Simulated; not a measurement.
# BiBrO: a line through an energy map

The task here is to estimate one member of a computed series from the others.

Program: an electronic-structure code. Level of theory: DFT LDA, scalar-relativistic, plane waves, PAW. These are calculated values, not measurements.

## The starting structure

The structure is tetragonal, space group P4/nmm (No. 129). The conventional cell has a = 3.883 Å, b = 3.883 Å, c = 7.887 Å, α = 90.00°, β = 90.00°, γ = 90.00°. Around Bi (site symmetry 4mm) lie 4 O at 2.30 Å and 4 Br at 3.13 Å. Around Br (site symmetry 4mm) lie 4 Bi at 3.13 Å. O (site symmetry -4m2) is surrounded by 4 Bi at 2.30 Å.

As a file:

```
Bi Br O
1.0
     3.88262    0.00000    0.00000
     0.00000    3.88262    0.00000
     0.00000    0.00000    7.88675
Bi Br O
2 2 2
Direct
  0.00000 0.50000 0.15756
  0.50000 0.00000 0.84244
  0.00000 0.50000 0.65172
  0.50000 0.00000 0.34828
  0.00000 0.00000 0.00000
  0.50000 0.50000 0.00000
```

This cell was relaxed beforehand with the same method: volume 19.82 Å³/atom, gap on the mesh 2.04 eV.

## What is varied

The energy is mapped over two homogeneous strains (x along [1 0 0], y along [0 1 0], z along [0 0 1] of the conventional cell).

The axes are (1) strain +e along x and -e along y: 7 values from −15 to 15 %; (2) strain +e along z and -e/2 along x and y: 7 values from −11.0 %.

Nothing else is relaxed (fractional coordinates fixed). Energies count from the relaxed crystal. Points are written as (first, second).

The first run:

Input file input.yaml:

```yaml
crystal:
  lattice:
    - [4.0961589953, 0.0, 0.0]
    - [0.0, 4.0961589953, 0.0]
    - [0.0, 0.0, 7.0192090006]
  atoms:
    - { symbol: Bi, position: [0.0, 0.5, 0.157557902] }
    - { symbol: Bi, position: [0.5, 0.0, 0.842442098] }
    - { symbol: Br, position: [0.0, 0.5, 0.6517216503] }
    - { symbol: Br, position: [0.5, 0.0, 0.3482783497] }
    - { symbol: O, position: [0.0, 0.0, 0.0] }
    - { symbol: O, position: [0.5, 0.5, 0.0] }
basis:
  ecutwfc: 520.0
kpoints:
  mp_grid: { grid: [8, 8, 4] }
hamiltonian:
  xc: lda
  pseudopotentials: { kind: paw }
scf:
  occupations: { method: gaussian, width: 0.05 }
output:
  forces: true
  stress: true
  eigenvalues: true
```

The run is started by

```
$ dft run input.yaml --threads 2 --pin off --max-ram 4096MiB --backend cpu --events-out ev --progress --plain --runs-dir out
```

Among the steps run: Point (0 %, −11.0 %); The run at (0 %, −7.3 %); Grid point (0 %, −3.7 %); Grid point (0 %, 3.7 %); The run at (0 %, 7.3 %); Grid point (0 %, 11.0 %).

One of the session's tables, all rows but one given; the rest of the session is left out.

| strain +e along z and -e/2 along x and y (%) | energy (meV/atom) | slope (meV/atom per %) | pressure (GPa) | band gap on the k-mesh (eV) | largest force on an atom (eV/Å) |
| --- | --- | --- | --- | --- | --- |
| −11.0 | 53 | −8.5 | −1.64 | 1.44 | 0.46 |
| −7.3 | 25 | −6.4 | −1.34 | 1.63 | 0.41 |
| −3.7 | 7 | −3.6 | −0.77 | 1.87 | 0.25 |
| 0.0 | 0 | 0.0 | −0.01 | 2.04 | 0.00 |
| 3.7 | 8 | 4.3 | 0.91 | 2.23 | 0.33 |
| 7.3 | ? | ? | ? | ? | ? |
| 11.0 | 76 | 14.8 | 3.11 | 2.44 | 1.20 |

Q: Estimate the row for strain +e along z and -e/2 along x and y (%) = 7.3 from the others.

Worked estimate for «energy (meV/atom)». A straight line through the neighbours (3.7, 8) and (11.0, 76) gives 8 + (76 − 8) × (7.3 − 3.7) / (11.0 − 3.7) = 42; a parabola fitted to 3 rows on both sides gives 33.

The run gave: energy (meV/atom): 32; slope (meV/atom per %): 9.2; pressure (GPa): 1.95; band gap on the k-mesh (eV): 2.47; largest force on an atom (eV/Å): 0.74. In «energy (meV/atom)» the line misses by +10 and the parabola by +1.

Energies count from the relaxed crystal. Rows without a step come from runs not printed here or follow by symmetry. Slopes come from the forces (and the stress, where the cell changes), not from differences of energies.

Limits of these values: This is one cut through a surface in two coordinates; it holds the lowest point sampled, which need not be a minimum. Spin-orbit coupling is left out, which matters for the bands of Bi. Such gaps usually fall short of the measured ones; spin-orbit coupling, left out here, narrows gaps with Bi, so the two errors partly cancel.

Timing: 8 timed runs behind this (inputs of 6 atoms) took 13 s to 10 min of wall time each (median 14 s), on 2 threads of Arm Neoverse N1. Of these: LDA single point (6 runs), 13 to 20 s each; LDA cell relaxation, 2.2 min. Each time covers all that its run computed. The hosts were shared with other jobs. The program was a development build.
